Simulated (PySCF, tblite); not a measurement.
# C6H8OSSi: geometry, infrared bands and NMR shifts

Aim: predict the infrared bands and NMR shifts of C6H8OSSi (`[SiH3]Oc1ccccc1S`).

Computed with tblite 0.8.0 and PySCF 2.14.0, with density-fitted response routines of our own, on a single molecule in the gas phase. Atoms count from 0, in the outputs and in this text.

### Step 1. The molecule as given

17 atoms, charge 0, multiplicity 1; geometry from: force field or distance geometry start.

Bonds of the start (Å): Si0–O1 1.67, O1–C2 1.36, C2–C3 1.40, C3–C4 1.39, C4–C5 1.39, C5–C6 1.40, C6–C7 1.41, C7–S8 1.78, C7–C2 1.41, Si0–H9 1.49, Si0–H10 1.48, Si0–H11 1.48, C3–H12 1.08, C4–H13 1.09, C5–H14 1.08, C6–H15 1.10, S8–H16 1.34.

### Step 2. Optimising the geometry with GFN2-xTB

What the job is given:

```
{"job": {"kind": "relax", "xc": "GFN2-xTB", "basis": "xTB"}, "charge": 0, "multiplicity": 1}
Si     2.826100    -0.835900     0.066000
O      1.499700     0.075500     0.505700
C      0.193700     0.087900     0.142400
C     -0.347500    -0.765400    -0.833700
C     -1.701300    -0.703800    -1.157200
C     -2.534700     0.228900    -0.548300
C     -2.007600     1.097800     0.412600
C     -0.647300     1.037500     0.768900
S     -0.043400     2.167100     2.006400
H      2.552500    -2.270500     0.342100
H      3.070100    -0.666100    -1.387500
H      4.007900    -0.399100     0.833500
H      0.263000    -1.510500    -1.319100
H     -2.102900    -1.377100    -1.917200
H     -3.586000     0.292400    -0.808700
H     -2.669500     1.818900     0.904600
H      1.220100     1.734500     1.979400
```

On the command line:

```sh
$ OMP_NUM_THREADS=1 python probes_run.py task.json out
```

The driver reads the jobs from task.json and runs them one after another.

What it wrote:

```text
step      E/eV     max force
  0    -707.84534    0.984
  1    -707.88844    0.595
  2    -707.92075    0.531
  3    -707.94068    0.424
  4    -707.95344    0.346
  5    -707.96420    0.314
  6    -707.97684    0.322
  7    -707.99027    0.307
  8    -707.99878    0.226
  9    -708.00258    0.131
 10    -708.00470    0.099
 11    -708.00662    0.110
 12    -708.00864    0.128
 13    -708.01029    0.099
 14    -708.01145    0.086
 15    -708.01218    0.066
 16    -708.01256    0.040
 17    -708.01273    0.032
 18    -708.01285    0.030
 19    -708.01295    0.028
 20    -708.01303    0.026
 21    -708.01308    0.025
 22    -708.01313    0.023
 23    -708.01322    0.025
 24    -708.01332    0.023
 25    -708.01340    0.022
 26    -708.01344    0.017
 27    -708.01346    0.014
 28    -708.01347    0.013
 29    -708.01348    0.009
```

The steps of the relaxation:

```csv
step,energy from step 0 (eV),largest force (eV/Å)
0,0.0000,0.9837
1,-0.0431,0.5946
2,-0.0754,0.5307
3,-0.0953,0.4235
4,-0.1081,0.3460
5,-0.1189,0.3144
6,-0.1315,0.3220
7,-0.1449,0.3067
8,-0.1534,0.2260
9,-0.1572,0.1308
10,-0.1594,0.0994
11,-0.1613,0.1095
12,-0.1633,0.1279
13,-0.1650,0.0995
14,-0.1661,0.0864
15,-0.1668,0.0656
16,-0.1672,0.0402
17,-0.1674,0.0323
18,-0.1675,0.0301
19,-0.1676,0.0277
20,-0.1677,0.0259
21,-0.1677,0.0247
22,-0.1678,0.0230
23,-0.1679,0.0248
24,-0.1680,0.0234
25,-0.1681,0.0219
26,-0.1681,0.0167
27,-0.1681,0.0144
28,-0.1681,0.0127
29,-0.1681,0.0095
```

Close pairs (by a distance rule), those that changed most:

```csv
bond,before (Å),after (Å),change (Å)
Si0–O1,1.668,1.630,-0.038
Si0–H9,1.486,1.463,-0.024
Si0–H11,1.475,1.454,-0.021
Si0–H10,1.484,1.463,-0.021
C6–C7,1.407,1.387,-0.020
C2–C3,1.405,1.386,-0.019
C6–H15,1.096,1.079,-0.016
C5–C6,1.399,1.382,-0.016
```

The end geometry stands in the next job.

### Step 3. Vibrational analysis with GFN2-xTB

What the job is given:

```
{"job": {"kind": "ir", "xc": "GFN2-xTB", "basis": "xTB"}, "charge": 0, "multiplicity": 1}
Si     2.767785    -0.857817     0.030729
O      1.503574     0.057774     0.501418
C      0.199675     0.092406     0.143595
C     -0.332749    -0.760417    -0.810654
C     -1.672585    -0.694831    -1.150410
C     -2.499155     0.229827    -0.536171
C     -1.983025     1.087040     0.417355
C     -0.640827     1.026614     0.762417
S     -0.006761     2.132462     1.983391
H      2.511981    -2.269996     0.313744
H      3.026108    -0.680417    -1.398137
H      3.783702    -0.265691     0.885834
H      0.323815    -1.476619    -1.281357
H     -2.066230    -1.368466    -1.895840
H     -3.544439     0.285093    -0.797298
H     -2.613306     1.813901     0.906042
H      1.235438     1.661166     1.915433
```

What it wrote:

```text
mode    cm-1     km/mol
  1      53.4      0.21
  2     117.6      0.11
  3     118.7      0.01
  4     160.4      0.00
  5     211.1      3.06
  6     253.8     25.93
  7     262.7      9.08
  8     368.7      1.39
  9     413.9      6.40
 10     417.2      0.01
 11     506.3      0.08
 12     523.6      4.81
 13     600.0     80.90
 14     631.0     30.52
 15     658.2      3.95
 16     678.1     58.17
 17     735.6     17.20
 18     753.6    160.68
 19     778.0     75.66
 20     804.3    186.65
 21     818.4    404.36
 22     847.5     77.69
 23     867.5      0.60
 24     901.2      1.46
 25     917.1      0.02
 26     932.0    157.95
 27    1054.0    111.32
 28    1092.1      0.97
 29    1155.5      7.15
 30    1175.7      1.91
 31    1239.4     17.97
 32    1272.7    228.81
 33    1320.9      4.29
 34    1422.0      8.53
 35    1456.6    126.03
 36    1570.2      4.53
 37    1582.6     35.96
 38    2252.1    382.19
 39    2275.7    175.20
 40    2348.7    224.74
 41    2441.7     36.97
 42    3084.7     15.21
 43    3091.7     17.28
 44    3098.0     47.78
 45    3106.5     26.92
```

Which atoms move in the most intense modes:

```csv
cm⁻¹,km/mol,atoms
754,160.7,"H11 56 %, H9 17 %, H10 17 %"
804,186.7,"H10 38 %, H9 38 %, H11 17 %"
818,404.4,"H9 32 %, H10 32 %, H11 20 %"
932,157.9,"O1 38 %, C6 16 %, Si0 12 %, C4 11 %"
1273,228.8,"C2 31 %, O1 20 %, H13 13 %, H12 12 %"
2252,382.2,"H10 48 %, H9 47 %"
2276,175.2,"H9 49 %, H10 48 %"
2349,224.7,H11 97 %
```

### Step 4. Shielding tensors: PBE0/pcSseg-1

Same as in step 3 but for these lines:

```diff
@@ -1,2 +1,2 @@
-{"job": {"kind": "ir", "xc": "GFN2-xTB", "basis": "xTB"}, "charge": 0, "multiplicity": 1}
+{"job": {"kind": "nmr", "xc": "PBE0", "basis": "pcSseg-1"}, "charge": 0, "multiplicity": 1}
 Si     2.767785    -0.857817     0.030729
```

Level: GIAO PBE0/pcSseg-1 NMR shielding, non-relativistic, gas phase.

What it wrote:

```text
coarse grid: 15816 points
cycle   1  E = -995.5499792080  dE =  1.599e+00  |g| = 6.342e-01  |ddm| = 4.240e+00
cycle   2  E = -995.4817392267  dE =  6.824e-02  |g| = 8.871e-01  |ddm| = 1.305e+00
cycle   3  E = -995.6271495366  dE = -1.454e-01  |g| = 1.040e-01  |ddm| = 7.887e-01
cycle   4  E = -995.6292081634  dE = -2.059e-03  |g| = 3.788e-02  |ddm| = 1.321e-01
cycle   5  E = -995.6295362797  dE = -3.281e-04  |g| = 1.104e-02  |ddm| = 4.972e-02
cycle   6  E = -995.6295647542  dE = -2.847e-05  |g| = 3.411e-03  |ddm| = 1.500e-02
cycle   7  E = -995.6295670449  dE = -2.291e-06  |g| = 1.536e-03  |ddm| = 4.753e-03
final grid: 145104 points
cycle   8  E = -995.6944536713  dE = -2.117e-05  |g| = 1.064e-02  |ddm| = 4.433e-02
cycle   9  E = -995.6944256070  dE =  2.806e-05  |g| = 1.560e-02  |ddm| = 2.531e-02
cycle  10  E = -995.6944785978  dE = -5.299e-05  |g| = 1.317e-03  |ddm| = 1.555e-02
cycle  11  E = -995.6944789525  dE = -3.547e-07  |g| = 2.649e-04  |ddm| = 1.558e-03
cycle  12  E = -995.6944789687  dE = -1.623e-08  |g| = 6.110e-05  |ddm| = 3.616e-04
cycle  13  E = -995.6944789692  dE = -5.305e-10  |g| = 4.024e-05  |ddm| = 1.064e-04
cycle  14  E = -995.6944789697  dE = -4.443e-10  |g| = 6.864e-06  |ddm| = 4.763e-05
converged SCF energy = -995.6944789697

GIAO shielding tensors (ppm)
atom      isotropic    diamagn.    paramagn.     s11        s22        s33       span
  0 Si     390.157     880.305    -490.147    352.891    355.867    461.715    108.824
  1 O      243.690     400.672    -156.982    164.413    252.560    314.097    149.684
  2 C       32.162     251.243    -219.081    -57.177     35.568    118.095    175.272
  3 C       68.858     259.054    -190.196    -20.093     58.121    168.548    188.640
  4 C       58.028     253.245    -195.217    -44.986     44.636    174.435    219.421
  5 C       59.492     254.537    -195.045    -47.243     48.000    177.719    224.962
  6 C       54.561     249.404    -194.843    -48.832     46.713    165.803    214.635
  7 C       52.941     262.844    -209.903    -20.949     32.050    147.723    168.671
  8 S      578.906    1055.391    -476.485    361.653    595.069    779.996    418.343
  9 H       26.482      29.559      -3.077     23.389     24.468     31.589      8.199
 10 H       26.479      29.556      -3.076     23.382     24.468     31.588      8.206
 11 H       26.585      29.087      -2.502     22.143     25.819     31.795      9.651
 12 H       24.909      34.047      -9.138     20.521     24.884     29.322      8.800
 13 H       24.530      30.658      -6.128     20.922     25.562     27.106      6.184
 14 H       24.503      29.603      -5.100     21.047     25.686     26.775      5.728
 15 H       24.153      30.866      -6.713     19.478     23.704     29.277      9.799
 16 H       26.609      30.075      -3.466     16.823     28.426     34.579     17.756
```

Run time: 57 s. Hardware: 1 thread of Arm Neoverse N1, shared host; peak memory 0.93 GiB.

The references, computed at this level on geometries of the same kind, shield at (ppm): 1H TMS 31.72, 13C TMS 186.9, 29Si TMS 349.2, 17O H2O 336.1, 33S CS2 504. Their shielding less the atom's gives the shift. The references are single molecules in the gas phase, so shifts against H2O, NH3 or PH3 are not on the usual liquid scales. Atoms listed in one row are averaged.

```csv
atoms,environment,σ (ppm),δ (ppm),δ scaled to CDCl3
C2,aromatic carbon bearing oxygen,32.2,154.8,149.1
C7,aromatic carbon bearing sulfur,52.9,134.0,124.4
C6,aromatic CH,54.6,132.4,127.3
C4,aromatic CH,58.0,128.9,123.9
C5,aromatic CH,59.5,127.4,122.5
C3,aromatic CH,68.9,118.1,113.3
H15,hydrogen on an aromatic CH,24.15,7.56,7.24
H14,hydrogen on an aromatic CH,24.50,7.21,6.91
H13,hydrogen on an aromatic CH,24.53,7.19,6.88
H12,hydrogen on an aromatic CH,24.91,6.81,6.52
"H9, H10, H11",hydrogen on a silicon bonded to O,26.52,5.20,–
H16,hydrogen on a thiol sulfur,26.61,5.11,–
Si0,"silicon bonded to O, 3 H",390.2,-41.0,–
O1,"oxygen bonded to C, Si",243.7,92.4,–
S8,thiol sulfur,579,-75,–
```

The scaled column applies a straight-line fit of computed shieldings to shifts measured in CDCl3, with any fitted terms for Cl, Br or S neighbours (root-mean-square error 0.16 ppm for H, 1.9 ppm for C).

Charges from the same density, by scheme (e):

```csv
atoms,Mulliken,IAO,Hirshfeld,ESP fit
Si0,0.67,0.87,0.40,0.58
O1,-0.67,-0.59,-0.18,-0.50
C2,0.45,0.19,0.07,0.67
C3,-0.15,-0.20,-0.07,-0.52
C4,-0.06,-0.16,-0.05,0.09
C5,-0.07,-0.16,-0.06,-0.43
C6,0.01,-0.16,-0.06,0.10
C7,-0.45,-0.12,-0.03,-0.38
S8,0.02,0.00,-0.04,-0.23
```

Mayer bond orders: Si0–O1 0.90, O1–C2 0.86, C2–C3 1.43, C3–C4 1.44, C4–C5 1.44, C5–C6 1.45, C6–C7 1.41, C7–S8 1.15, C7–C2 1.26.

Ring of atoms C2, C3, C4, C5, C6, C7: NICS(0) -9.1, NICS(1) -10.7, NICS(1)zz -25.3 ppm.

### Step 5. Results

| quantity | value |
| --- | --- |
| strongest single infrared mode (GFN2-xTB) | 818 cm⁻¹, 404 km/mol |
| zero-point energy (GFN2-xTB) | 72.0 kcal/mol |
| 13C shifts against TMS (PBE0/pcSseg-1) | 154.8, 134.0, 132.4, 128.9, 127.4, 118.1 ppm |
| 1H shifts against TMS (PBE0/pcSseg-1) | 7.56, 7.21, 7.19, 6.81, 5.20, 5.11 ppm |
| 29Si shifts against TMS (PBE0/pcSseg-1) | -41.0 ppm |
| 17O shifts against H2O (PBE0/pcSseg-1) | 92.4 ppm |
| 33S shifts against CS2 (PBE0/pcSseg-1) | -75 ppm |

**Reading.** The optimisation took 29 steps and gained 0.168 eV; among the bonded pairs, Si0–O1 changed most, from 1.668 to 1.630 Å. No mode is imaginary among the 45: a minimum at this level. The strongest single mode, at 818 cm⁻¹, is carried by H9, H10, H11. GFN2-xTB is a fitted tight-binding method: band positions and strengths are rough. Its intensities can rank the bands wrongly. At PBE0/pcSseg-1: The widest tensor belongs to S8: span 418 ppm, with a paramagnetic part of -476 ppm. NICS(1)zz of -25 ppm above the planar ring from C2 marks a diatropic (aromatic) ring current.
